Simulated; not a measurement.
# Ta: one candidate structure

Where does Ta go from the start given, lonsdaleite type (P6_3/mmc, No. 194)?

Method: DFT PBE, scalar-relativistic, plane waves, PAW.

## (1) The structure to begin with

The structure is hexagonal, space group P6_3/mmc (No. 194). Conventional cell: a = 3.748 Å, b = 3.748 Å, c = 6.184 Å, α = 90.00°, β = 90.00°, γ = 120.00°. Ta (site symmetry 3m) has 4 Ta at 2.30 to 2.32 Å as nearest neighbours.

Coordinates:

```
CELL_PARAMETERS angstrom
3.74803 0.00000 0.00000
-1.87402 3.24589 0.00000
0.00000 0.00000 6.18426
ATOMIC_POSITIONS crystal
Ta 0.33333 0.66667 0.43750
Ta 0.66667 0.33333 0.93750
Ta 0.66667 0.33333 0.56250
Ta 0.33333 0.66667 0.06250
```

This is candidate A: lonsdaleite type (P6_3/mmc, No. 194).

## (2) Probe: one point at the start (candidate A)

The input, input.yaml:

```yaml
crystal:
  lattice:
    - [3.7480347416, 0.0, 0.0]
    - [-1.8740173708, 3.2458933005, 0.0]
    - [0.0, 0.0, 6.1842573236]
  atoms:
    - { symbol: Ta, position: [0.3333333333, 0.6666666667, 0.4375] }
    - { symbol: Ta, position: [0.6666666667, 0.3333333333, 0.9375] }
    - { symbol: Ta, position: [0.6666666667, 0.3333333333, 0.5625] }
    - { symbol: Ta, position: [0.3333333333, 0.6666666667, 0.0625] }
basis:
  ecutwfc: 420
kpoints:
  mp_grid: { grid: [6, 6, 4] }
hamiltonian:
  xc: pbe
scf:
  occupations: { method: gaussian, width: 0.1 }
  lower_state_search: "off"
output:
  forces: true
  stress: true
  eigenvalues: true
```

Standard output (excerpt; [...] marks lines left out):

```text
Warning: RAYON_NUM_THREADS=1 ignored (pool sized by the plan → 1); use --threads N
[...]
Pseudopotentials: kind: paw
Pseudopotential: Ta, paw, valence charge 13, recommended cutoff 420 eV (normal), Ta.paw
Functional definition: PBE
[...]
Crystal: 4 atoms, lattice volume = 75.236 Å³
Basis set: ecut = 420 eV, 1485 PW (Γ), exchange–correlation on 54×54×90 points (8 copies of the dense FFT grid, shifted against one another)
Bands: 32, of which v1, the nominal top of the filled ones, is band 26 counted from 1 (25 counted from 0)
Symmetry: 24 space group operations
Space group: P63/mmc (ITA 194), of the structure as read, at distance tolerance 4.2e-5 Å
k-points: 21 of 144
[...]
SCF iter   1: F=—  HF=-39712.391018 eV  |F-HF|=—  |Δ(HF+E_count)|=         —  Δρ=1.09e-2  dr2=1.21e-1  ethr=1.77e-3  ⟨swp⟩=4.9  Hψ=2761  notcnv=0
[...]
SCF iter   7: F=-39712.352361 eV  HF=-39712.352361 eV  |F-HF|=1.70e-9  |Δ(HF+E_count)|=  4.37e-10  Δρ=3.11e-6  dr2=8.64e-9  ethr=1.92e-10  ⟨swp⟩=7.6  Hψ=2513  notcnv=0
[...]
SCF converged after 7 iterations
Free energy (F): -39712.352361 eV
[...]
E sigma→0 (E₀):  -39712.337119 eV
Entropy (-TS):   -0.030484 eV (-7.621 meV/atom)
Fermi energy:    17.410439 eV
[...]
--- Forces (eV/Å), atoms counted from 1 ---
  atom   1  Ta    -0.00000000     0.00000000    -0.40391448
  atom   2  Ta    -0.00000000    -0.00000000    -0.40391448
  atom   3  Ta    -0.00000000    -0.00000000     0.40391448
  atom   4  Ta    -0.00000000     0.00000000     0.40391448
[...]
--- Stress (GPa, compression-positive) ---
       65.259337       0.000000       0.000000
        0.000000      65.259337       0.000000
        0.000000       0.000000      58.409981
  P = ⅓ Tr σ = 62.9762 GPa (629.762 kbar)
--- Band table (eV; the first three rows and the last of 21) ---
[...]
```

Wall time 1.2 s (1 thread of an x86-64 CPU, shared host); peak memory 0.36 GiB.

Read-out: pressure 63.0 GPa, largest force 0.40 eV/Å, gap on this mesh none (metal). Stress or forces are large, so a loose relaxation on a coarse mesh comes first.

## (3) A loose first relaxation (candidate A)

Changes to input.yaml since step 2:

```diff
@@ -23 +23,6 @@
   eigenvalues: true
+relax:
+  adjacent_minimum: "off"
+  f_tol: 0.04
+  max_steps: 70
+  cell: { stress_tol: 0.4 }
```

Standard output:

```text
Warning: RAYON_NUM_THREADS=1 ignored (pool sized by the plan → 1); use --threads N
Engine: dft, x86_64-unknown-linux-gnu
[... 3 set-up lines as earlier in the session ...]
  parameter kappa = 0.804
  parameter beta = 0.06672455060314922
  exchange = pbe_x(kappa = kappa, mu = beta*pi^2/3)
  correlation = pbe_c(beta = beta)
Crystal: 4 atoms, lattice volume = 75.236 Å³
Basis set: ecut = 420 eV, 1485 PW (Γ), exchange–correlation on 54×54×90 points (8 copies of the dense FFT grid, shifted against one another)
Bands: 32, of which v1, the nominal top of the filled ones, is band 26 counted from 1 (25 counted from 0)
[... 2 set-up lines as earlier in the session ...]
k-points: 21 of 144
Non-local potential: Ta, projectors of the file, l = 0: 3, l = 1: 2, l = 2: 2, l = 3: 1
PAW form: soft (Blöchl's): semilocal exchange-correlation on the pseudo side does not see the compensation charge
PAW one-centre angular grid: Ta, 590 points (default); XC on 64 Gauss nodes
Initial density: superposition of atomic densities (neutral atoms: chi_scale 0, normalization atom), corrected by the library's trained network
Initial wavefunctions: pseudopotential atomic-orbital guess
Functional: x = pbe(κ = 0.804, μ = 0.2195149727645171), c = pbe(β = 0.06672455060314922)
SCF iter   1: F=—  HF=-39712.391017 eV  |F-HF|=—  |Δ(HF+E_count)|=         —  Δρ=1.09e-2  dr2=1.21e-1  ethr=1.77e-3  ⟨swp⟩=4.9  Hψ=2761  notcnv=0
preconditioner: auto → Kerker (q_TF=auto, 2.565 Å⁻¹)  [metal: Δε(μ)=0.054 eV  Ē_g=3.924 eV  σ=0.100 eV  W_gap=0.29  n_scr=22 (ndim 8)  ℏωp=19.1 eV  f_vac=0.000  D(μ)=5.77/eV (n_scr^D=66)]
SCF iter   2: F=—  HF=-39712.367065 eV  |F-HF|=—  |Δ(HF+E_count)|=   2.40e-2  Δρ=6.38e-3  dr2=4.71e-2  ethr=2.33e-4  ⟨swp⟩=1.0  Hψ=840  notcnv=0
SCF iter   3: F=—  HF=-39712.352341 eV  |F-HF|=—  |Δ(HF+E_count)|=   1.47e-2  Δρ=1.17e-3  dr2=1.43e-3  ethr=9.05e-5  ⟨swp⟩=2.0  Hψ=870  notcnv=0
SCF iter   4: F=—  HF=-39712.352345 eV  |F-HF|=—  |Δ(HF+E_count)|=   4.86e-6  Δρ=2.74e-4  dr2=5.05e-5  ethr=2.75e-6  ⟨swp⟩=2.0  Hψ=872  notcnv=0
SCF iter   5: F=—  HF=-39712.352360 eV  |F-HF|=—  |Δ(HF+E_count)|=   1.41e-5  Δρ=6.34e-5  dr2=4.04e-6  ethr=9.72e-8  ⟨swp⟩=2.3  Hψ=918  notcnv=0
SCF iter   6: F=—  HF=-39712.352361 eV  |F-HF|=—  |Δ(HF+E_count)|=   1.76e-6  Δρ=1.49e-5  dr2=2.20e-7  ethr=7.77e-9  ⟨swp⟩=2.0  Hψ=853  notcnv=0
SCF iter   7: F=-39712.352361 eV  HF=-39712.352361 eV  |F-HF|=1.64e-9  |Δ(HF+E_count)|=  1.75e-10  Δρ=3.09e-6  dr2=8.45e-9  ethr=1.92e-10  ⟨swp⟩=7.6  Hψ=2517  notcnv=0
SCF 1 converged in 7 iterations: F = -39712.352361 eV  dr2 = 8.45e-9
relax step   1: F+E_penalty+E_count = -39712.35236129 eV  Δ(F+E_penalty+E_count) = +0.000e0 eV  max|allowed force component| = 4.039e-1 eV/Å  Δτ_max = 0.0000 Å  P = +62.976 GPa  Ω = 75.236 Å³  (7 SCF iters, dr2 threshold 1.00e-7 eV, accepted)
Crystal: 4 atoms, lattice volume = 86.419 Å³
Basis set: ecut = 420 eV, 1713 PW (Γ), exchange–correlation on 54×54×90 points (8 copies of the dense FFT grid, shifted against one another)
Initial density: handed on by an earlier stage of this run
Initial wavefunctions: those handed on with the density
iter 1 solved again at ethr=2.66e-4 eV; its pass at ethr=3.10e-3 eV (dr2=1.38e-1 eV) is discarded
SCF iter   1: F=—  HF=-39715.559523 eV  |F-HF|=—  |Δ(HF+E_count)|=         —  Δρ=9.14e-3  dr2=1.38e-1  ethr=2.66e-4  ⟨swp⟩=1.0  Hψ=3805  notcnv=0
preconditioner: auto → Kerker (q_TF=auto, 2.507 Å⁻¹)  [metal: Δε(μ)=0.037 eV  Ē_g=3.351 eV  σ=0.100 eV  W_gap=0.20  n_scr=22 (ndim 8)  ℏωp=17.9 eV  f_vac=0.000  D(μ)=7.50/eV (n_scr^D=98)]
SCF iter   2: F=—  HF=-39715.542845 eV  |F-HF|=—  |Δ(HF+E_count)|=   1.67e-2  Δρ=5.88e-3  dr2=6.18e-2  ethr=2.65e-4  ⟨swp⟩=1.0  Hψ=672  notcnv=0
SCF iter   3: F=—  HF=-39715.526115 eV  |F-HF|=—  |Δ(HF+E_count)|=   1.67e-2  Δρ=1.29e-3  dr2=2.36e-3  ethr=1.19e-4  ⟨swp⟩=2.0  Hψ=884  notcnv=0
SCF iter   4: F=—  HF=-39715.526487 eV  |F-HF|=—  |Δ(HF+E_count)|=   3.71e-4  Δρ=3.90e-4  dr2=1.33e-4  ethr=4.54e-6  ⟨swp⟩=2.0  Hψ=884  notcnv=0
SCF iter   5: F=—  HF=-39715.526534 eV  |F-HF|=—  |Δ(HF+E_count)|=   4.75e-5  Δρ=9.37e-5  dr2=1.25e-5  ethr=2.56e-7  ⟨swp⟩=2.0  Hψ=855  notcnv=0
SCF iter   6: F=—  HF=-39715.526540 eV  |F-HF|=—  |Δ(HF+E_count)|=   5.67e-6  Δρ=2.46e-5  dr2=6.41e-7  ethr=2.40e-8  ⟨swp⟩=2.0  Hψ=884  notcnv=0
SCF iter   7: F=-39715.526540 eV  HF=-39715.526540 eV  |F-HF|=2.27e-9  |Δ(HF+E_count)|=   1.55e-7  Δρ=5.68e-6  dr2=2.84e-8  ethr=7.69e-10  ⟨swp⟩=5.5  Hψ=2551  notcnv=0
SCF 2 converged in 7 iterations: F = -39715.526540 eV  dr2 = 2.84e-8
relax step   2: F+E_penalty+E_count = -39715.52653989 eV  Δ(F+E_penalty+E_count) = -3.174e0 eV  max|allowed force component| = 2.708e-1 eV/Å  Δτ_max = 0.0031 Å  P = +31.010 GPa  Ω = 86.419 Å³  energy of the carried Pulay correction = -3.797e-3 eV  (7 SCF iters, dr2 threshold 4.00e-7 eV, accepted)
Crystal: 4 atoms, lattice volume = 96.623 Å³
Basis set: ecut = 420 eV, 1859 PW (Γ), exchange–correlation on 54×54×90 points (8 copies of the dense FFT grid, shifted against one another)
iter 1 solved again at ethr=1.69e-4 eV; its pass at ethr=3.10e-3 eV (dr2=8.77e-2 eV) is discarded
SCF iter   1: F=—  HF=-39717.087743 eV  |F-HF|=—  |Δ(HF+E_count)|=         —  Δρ=7.65e-3  dr2=8.72e-2  ethr=1.69e-4  ⟨swp⟩=1.0  Hψ=3821  notcnv=0
preconditioner: auto → Kerker (q_TF=auto, 2.461 Å⁻¹)  [metal: Δε(μ)=0.074 eV  Ē_g=2.987 eV  σ=0.100 eV  W_gap=0.40  n_scr=22 (ndim 8)  ℏωp=16.9 eV  f_vac=0.001  D(μ)=6.08/eV (n_scr^D=66)]
SCF iter   2: F=—  HF=-39717.077109 eV  |F-HF|=—  |Δ(HF+E_count)|=   1.06e-2  Δρ=4.70e-3  dr2=3.70e-2  ethr=1.68e-4  ⟨swp⟩=1.0  Hψ=672  notcnv=0
SCF iter   3: F=—  HF=-39717.068506 eV  |F-HF|=—  |Δ(HF+E_count)|=   8.60e-3  Δρ=9.85e-4  dr2=1.79e-3  ethr=7.11e-5  ⟨swp⟩=2.0  Hψ=877  notcnv=0
SCF iter   4: F=—  HF=-39717.068667 eV  |F-HF|=—  |Δ(HF+E_count)|=   1.61e-4  Δρ=2.88e-4  dr2=8.28e-5  ethr=3.45e-6  ⟨swp⟩=2.0  Hψ=872  notcnv=0
SCF iter   5: F=—  HF=-39717.068727 eV  |F-HF|=—  |Δ(HF+E_count)|=   5.98e-5  Δρ=7.13e-5  dr2=8.78e-6  ethr=1.59e-7  ⟨swp⟩=2.0  Hψ=822  notcnv=0
SCF iter   6: F=—  HF=-39717.068732 eV  |F-HF|=—  |Δ(HF+E_count)|=   4.71e-6  Δρ=2.06e-5  dr2=5.53e-7  ethr=1.69e-8  ⟨swp⟩=2.0  Hψ=884  notcnv=0
SCF iter   7: F=-39717.068732 eV  HF=-39717.068732 eV  |F-HF|=4.21e-9  |Δ(HF+E_count)|=   1.65e-7  Δρ=4.83e-6  dr2=3.16e-8  ethr=7.69e-10  ⟨swp⟩=5.3  Hψ=2520  notcnv=0
SCF 3 converged in 7 iterations: F = -39717.068732 eV  dr2 = 3.16e-8
relax step   3: F+E_penalty+E_count = -39717.06873180 eV  Δ(F+E_penalty+E_count) = -1.542e0 eV  max|allowed force component| = 1.089e0 eV/Å  Δτ_max = 0.0233 Å  P = +14.702 GPa  Ω = 96.623 Å³  energy of the carried Pulay correction = -6.834e-3 eV  (7 SCF iters, dr2 threshold 4.00e-7 eV, accepted)
[... from here on, the SCF cycles and remarks between the steps are left out ...]
relax step   4: F+E_penalty+E_count = -39718.08293460 eV  Δ(F+E_penalty+E_count) = -1.014e0 eV  max|allowed force component| = 1.736e0 eV/Å  Δτ_max = 0.0774 Å  P = +7.450 GPa  Ω = 101.584 Å³  energy of the carried Pulay correction = -8.187e-3 eV  (6 SCF iters, dr2 threshold 4.00e-7 eV, accepted)
relax step   5: F+E_penalty+E_count = -39719.34393420 eV  Δ(F+E_penalty+E_count) = -1.261e0 eV  max|allowed force component| = 2.325e0 eV/Å  Δτ_max = 0.0861 Å  P = -0.347 GPa  Ω = 106.951 Å³  energy of the carried Pulay correction = -9.569e-3 eV  (7 SCF iters, dr2 threshold 4.00e-7 eV, accepted)
relax step   6: F+E_penalty+E_count = -39720.65655749 eV  Δ(F+E_penalty+E_count) = -1.313e0 eV  max|allowed force component| = 1.522e0 eV/Å  Δτ_max = 0.1081 Å  P = -6.305 GPa  Ω = 108.878 Å³  energy of the carried Pulay correction = -1.005e-2 eV  (6 SCF iters, dr2 threshold 4.00e-7 eV, accepted)
relax step   7: F+E_penalty+E_count = -39721.28936802 eV  Δ(F+E_penalty+E_count) = -6.328e-1 eV  max|allowed force component| = 4.824e-1 eV/Å  Δτ_max = 0.0744 Å  P = -4.357 GPa  Ω = 104.713 Å³  energy of the carried Pulay correction = -9.002e-3 eV  (6 SCF iters, dr2 threshold 4.00e-7 eV, accepted)
relax step   8: F+E_penalty+E_count = -39721.38208180 eV  Δ(F+E_penalty+E_count) = -9.271e-2 eV  max|allowed force component| = 2.285e-3 eV/Å  Δτ_max = 0.0203 Å  P = -0.379 GPa  Ω = 100.528 Å³  energy of the carried Pulay correction = -7.905e-3 eV  (6 SCF iters, dr2 threshold 4.00e-7 eV, accepted)
relax step   9: F+E_penalty+E_count = -39721.38273992 eV  Δ(F+E_penalty+E_count) = -6.581e-4 eV  max|allowed force component| = 1.023e-4 eV/Å  Δτ_max = 0.0001 Å  P = -0.003 GPa  Ω = 100.190 Å³  energy of the carried Pulay correction = -7.814e-3 eV  (6 SCF iters, dr2 threshold 4.00e-7 eV, accepted)
relax step  10: F+E_penalty+E_count = -39721.42414465 eV  Δ(F+E_penalty+E_count) = -4.140e-2 eV  max|allowed force component| = 1.022e-4 eV/Å  Δτ_max = 0.0000 Å  P = +0.449 GPa  Ω = 100.190 Å³  stress off target by 6.83e-1 GPa  SCF on the basis re-selected at this cell (its energy is not comparable with the rows above)  (6 SCF iters)
relax step  11: F+E_penalty+E_count = -39721.42537084 eV  Δ(F+E_penalty+E_count) = -1.226e-3 eV  max|allowed force component| = 9.821e-4 eV/Å  Δτ_max = 0.0000 Å  P = +0.084 GPa  Ω = 100.628 Å³  energy of the carried Pulay correction = -1.082e-4 eV  (6 SCF iters, dr2 threshold 4.00e-7 eV, accepted)
iter 1 solved again at ethr=1.98e-8 eV; its pass at ethr=3.10e-3 eV (dr2=1.03e-5 eV) is discarded
SCF iter   1: F=—  HF=-39721.425260 eV  |F-HF|=—  |Δ(HF+E_count)|=         —  Δρ=1.39e-4  dr2=4.15e-7  ethr=1.98e-8  ⟨swp⟩=3.8  Hψ=4817  notcnv=0
preconditioner: auto → Kerker (q_TF=auto, 2.444 Å⁻¹)  [metal: Δε(μ)=0.039 eV  Ē_g=3.301 eV  σ=0.100 eV  W_gap=0.22  n_scr=22 (ndim 8)  ℏωp=16.6 eV  f_vac=0.003  D(μ)=9.88/eV (n_scr^D=120)]
SCF iter   2: F=—  HF=-39721.425424 eV  |F-HF|=—  |Δ(HF+E_count)|=   1.64e-4  Δρ=7.03e-5  dr2=1.05e-7  ethr=7.98e-10  ⟨swp⟩=2.0  Hψ=841  notcnv=0
iter 3 did not close the SCF: its close was put off for the readings that it lacked (scf_convergence_deferred on its scf_iter line)
SCF iter   3: F=-39721.425483 eV  HF=-39721.425483 eV  |F-HF|=9.65e-9  |Δ(HF+E_count)|=   5.97e-5  Δρ=9.75e-7  dr2=2.60e-10  ethr=2.01e-10  ⟨swp⟩=2.0  Hψ=760  notcnv=0
iter 4 did not close the SCF: its close was put off for the readings that it lacked (scf_convergence_deferred on its scf_iter line)
SCF iter   4: F=-39721.425483 eV  HF=-39721.425483 eV  |F-HF|=1.46e-11  |Δ(HF+E_count)|=   9.47e-9  Δρ=1.85e-7  dr2=8.15e-11  ethr=1.00e-12  ⟨swp⟩=2.0  Hψ=836  notcnv=0
iter 5 did not close the SCF: its close was put off for the readings that it lacked (scf_convergence_deferred on its scf_iter line)
SCF iter   5: F=-39721.425483 eV  HF=-39721.425483 eV  |F-HF|=7.28e-12  |Δ(HF+E_count)|=  2.18e-11  Δρ=7.82e-8  dr2=1.55e-11  ethr=1.00e-12  ⟨swp⟩=1.0  Hψ=672  notcnv=0
iter 6 did not close the SCF: its close was put off for the readings that it lacked (scf_convergence_deferred on its scf_iter line)
SCF iter   6: F=-39721.425483 eV  HF=-39721.425483 eV  |F-HF|=0.00e0  |Δ(HF+E_count)|=  1.46e-11  Δρ=2.11e-8  dr2=7.66e-13  ethr=1.00e-12  ⟨swp⟩=1.0  Hψ=672  notcnv=0
SCF iter   7: F=-39721.425483 eV  HF=-39721.425483 eV  |F-HF|=3.64e-11  |Δ(HF+E_count)|=  2.91e-11  Δρ=7.83e-9  dr2=1.69e-13  ethr=1.00e-12  ⟨swp⟩=1.1  Hψ=1432  notcnv=0
SCF 12 converged in 7 iterations: F = -39721.425483 eV  dr2 = 1.69e-13
relax step  12: F+E_penalty+E_count = -39721.42548335 eV  Δ(F+E_penalty+E_count) = -1.125e-4 eV  max|allowed force component| = 9.821e-4 eV/Å  Δτ_max = 0.0000 Å  P = +0.084 GPa  Ω = 100.628 Å³  stress off target by 1.50e-1 GPa  SCF on the basis re-selected at this cell (its energy is not comparable with the rows above)  (7 SCF iters)
basis re-selected at this cell: Δ(F+E_penalty+E_count) = -1.125e-4 eV, ΔP = +0.000 GPa vs the last step (what re-selecting the basis moved, of the pressure what is left beyond the Pulay correction that the steps carried, after the strain that the cell walked since its last selection, with what the two solves' SCF thresholds leave and, on support functions, any second-order correction that the steps lacked; it is no measure of the basis error at this ecutwfc). This SCF's stress stands 1.50e-1 GPa from its target on what of the cell is left free (relax.cell.stress_tol is 4.00e-1 GPa) and its largest allowed force component is 9.82e-4 eV/Å (relax.f_tol is 4.00e-2 eV/Å): within both
SCF converged after 7 iterations
Free energy (F): -39721.425483 eV
Harris-Foulkes:  -39721.425483 eV  (|F-HF|=3.64e-11)
Internal energy: -39721.376069 eV  (E = F + TS)
E sigma→0 (E₀):  -39721.400776 eV
Entropy (-TS):   -0.049415 eV (-12.354 meV/atom)
Fermi energy:    12.241897 eV
--- Per-component energies (eV) ---
  E_band       = -747.215049
  E_kinetic    = 1456.440693
  E_local      = -3649.668074  (includes V_loc(G=0)·N_el)
  E_nonlocal   = 66.063177
  E_hartree    = 1318.836044
  E_xc         = -866.744784
  E_vxc        = -806.873132  (∫ρ·V_xc dr)
  E_paw        = -33586.607922  (= ΣΔE_a)
  E_vpaw       = -450.850427  (= ΣTr[D̂ρ^β])
  E_aug_tail   = 0.000607  (compensation charges beyond the density's cutoff)
  E_ewald      = -4459.695810
  E_smearing   = -0.049415  (= −TS)
  E_closure    = 0.000000  (closes the sum)
  Σ components = -39721.425483   (vs F -39721.425483, Δ=0.00e0)
--- Forces (eV/Å), atoms counted from 1 ---
  atom   1  Ta    -0.00000000     0.00000000     0.00098211
  atom   2  Ta     0.00000000    -0.00000000     0.00098211
  atom   3  Ta     0.00000000    -0.00000000    -0.00098211
  atom   4  Ta    -0.00000000     0.00000000    -0.00098211
  max |Σ_I F_I| component: 2.17e-19 eV/Å
--- Stress (GPa, compression-positive) ---
        0.150022      -0.000000      -0.000000
       -0.000000       0.150022      -0.000000
       -0.000000      -0.000000      -0.048128
  P = ⅓ Tr σ = 0.0840 GPa (0.840 kbar)
--- Band table (eV; the first three rows and the last of 21) ---
  k-point 0: bands = ["-55.0973", "-54.9970", "-54.9265", "-54.8300", "-22.3535", "-22.0766", "-22.0766", "-22.0576", "-21.9089", "-21.9089", "-21.1246", "-21.1246", "-21.0364", "-20.9958", "-20.9958", "-20.8382", "5.9457", "9.8124", "9.8520", "9.8520", "9.8855", "10.5847", "12.0105", "12.0105", "12.4753", "12.4753", "13.1231", "13.2576", "13.2576", "13.9225", "13.9225", "13.9586"]
  k-point 1: bands = ["-55.0827", "-55.0118", "-54.9125", "-54.8442", "-22.1741", "-22.0525", "-22.0525", "-21.9339", "-21.9339", "-21.8904", "-21.2443", "-21.1060", "-21.1060", "-21.0293", "-21.0149", "-21.0149", "6.4659", "9.0745", "10.2708", "10.2708", "10.4025", "11.5354", "12.1547", "12.1547", "12.2904", "12.2904", "12.9903", "12.9903", "13.0273", "13.8981", "13.8981", "14.4358"]
  k-point 2: bands = ["-55.0473", "-55.0473", "-54.8784", "-54.8784", "-21.9936", "-21.9936", "-21.9936", "-21.9936", "-21.7233", "-21.7233", "-21.4717", "-21.4717", "-21.0607", "-21.0607", "-21.0607", "-21.0607", "7.7023", "7.7023", "11.3565", "11.3565", "11.3565", "11.3565", "11.8068", "11.8068", "12.5341", "12.5341", "12.5341", "12.5341", "13.8888", "13.8888", "13.8888", "13.8888"]
  k-point 20: bands = ["-54.9635", "-54.9635", "-54.9635", "-54.9635", "-22.1073", "-22.1073", "-21.6042", "-21.6042", "-21.6040", "-21.6040", "-21.5280", "-21.5280", "-21.5280", "-21.5280", "-20.9329", "-20.9329", "10.0433", "10.0433", "10.1102", "10.1102", "10.1102", "10.1102", "10.7489", "10.7489", "12.4129", "12.4129", "12.4130", "12.4130", "14.2686", "14.2686", "14.2688", "14.2688"]
--- Relaxed structure (10 steps of the walk, 10 accepted, 2 SCFs on fresh bases) ---
  F+E_penalty+E_count = -39721.42548335 eV   max|allowed force component| = 9.821e-4 eV/Å   (the final SCF, on the basis selected at the relaxed cell)
  cell:  # Å, volume = 100.6280 Å³
    - [4.633129007650424, 4.6879569216939114e-33, 1.3679144817100773e-33]
    - [-2.316564503825212, 4.012407419635854, 6.693121272598676e-18]
    - [1.5047059298695547e-33, 1.2752108715799344e-17, 5.413016489363324]
  atoms:
    - { symbol: Ta, position: [0.3333333333333332, 0.6666666666666664, 0.49999435368636763] }
    - { symbol: Ta, position: [0.6666666666666665, 0.3333333333333332, 0.9999943536863679] }
    - { symbol: Ta, position: [0.6666666666666665, 0.3333333333333332, 0.5000056463136323] }
    - { symbol: Ta, position: [0.3333333333333332, 0.6666666666666664, 5.646313632283602e-6] }
```

Wall time 20 s (1 thread of an x86-64 CPU, shared host); peak memory 0.4 GiB.

Relaxation path:

| step | E - E(step 1) (eV/cell) | largest force component (eV/Å) | pressure (GPa) | volume (Å³) |
| --- | --- | --- | --- | --- |
| 1 | 0.0000 | 0.4039 | 62.98 | 75.24 |
| 2 | -3.1742 | 0.2708 | 31.01 | 86.42 |
| 3 | -4.7164 | 1.0893 | 14.70 | 96.62 |
| 4 | -5.7306 | 1.7355 | 7.45 | 101.58 |
| 5 | -6.9916 | 2.3254 | -0.35 | 106.95 |
| 6 | -8.3042 | 1.5218 | -6.30 | 108.88 |
| 7 | -8.9370 | 0.4824 | -4.36 | 104.71 |
| 8 | -9.0297 | 0.0023 | -0.38 | 100.53 |
| 9 | -9.0304 | 0.0001 | 0.00 | 100.19 |
| 10 | -9.0718 | 0.0001 | 0.45 | 100.19 |
| 11 | -9.0730 | 0.0010 | 0.08 | 100.63 |
| 12 | -9.0731 | 0.0010 | 0.08 | 100.63 |

Step 1 is the start. Steps 10, 12 each repeat the geometry before them on a plane-wave basis chosen anew, so the energy can jump there without any move.

|  | before | after | change |
| --- | --- | --- | --- |
| a (Å) | 3.748 | 4.633 | +23.6 % |
| b (Å) | 3.748 | 4.633 | +23.6 % |
| c (Å) | 6.184 | 5.413 | -12.5 % |
| volume (Å³/atom) | 18.81 | 25.16 | +33.7 % |
| shortest distance (Å) | 2.298 | 2.675 | +16.4 % |
| space group (0.01 Å) | P6_3/mmc | P6/mmm | changed |

[end of part 1 of 2]
